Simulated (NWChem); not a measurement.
**Total energies of oxalic acid (C$_{2}$H$_{2}$O$_{4}$)**

```
C
O 1 1.1971
O 1 1.3264 2 125.39
H 3 0.9699 1 106.80 2 0.02
C 1 1.5350 2 124.12 3 179.92
O 5 1.1971 1 124.12 2 -178.76
O 5 1.3264 6 125.39 1 -179.92
H 7 0.9699 5 106.80 6 0.02
```
Charge 0, spin multiplicity 1.

The numbers come from NWChem runs, not from measurements. Structure: optimised with PBE0/def2-SVP, a minimum by its harmonic frequencies. It is one conformer; others weren't searched.

Basis set: def2-SVP (94 functions).

```tsv
method	total energy (Ha)
RHF	-376.07935
MP2	-377.05835
B2PLYP	-377.71586
PBE	-377.65922
B3LYP	-378.04346
BHandHLYP	-377.84536
```

Total energies of different functionals aren't comparable as a measure of quality: only differences taken within one method are. 

The correlated methods keep 6 core orbitals frozen. B3LYP has NWChem's definition, with VWN1-RPA local correlation.
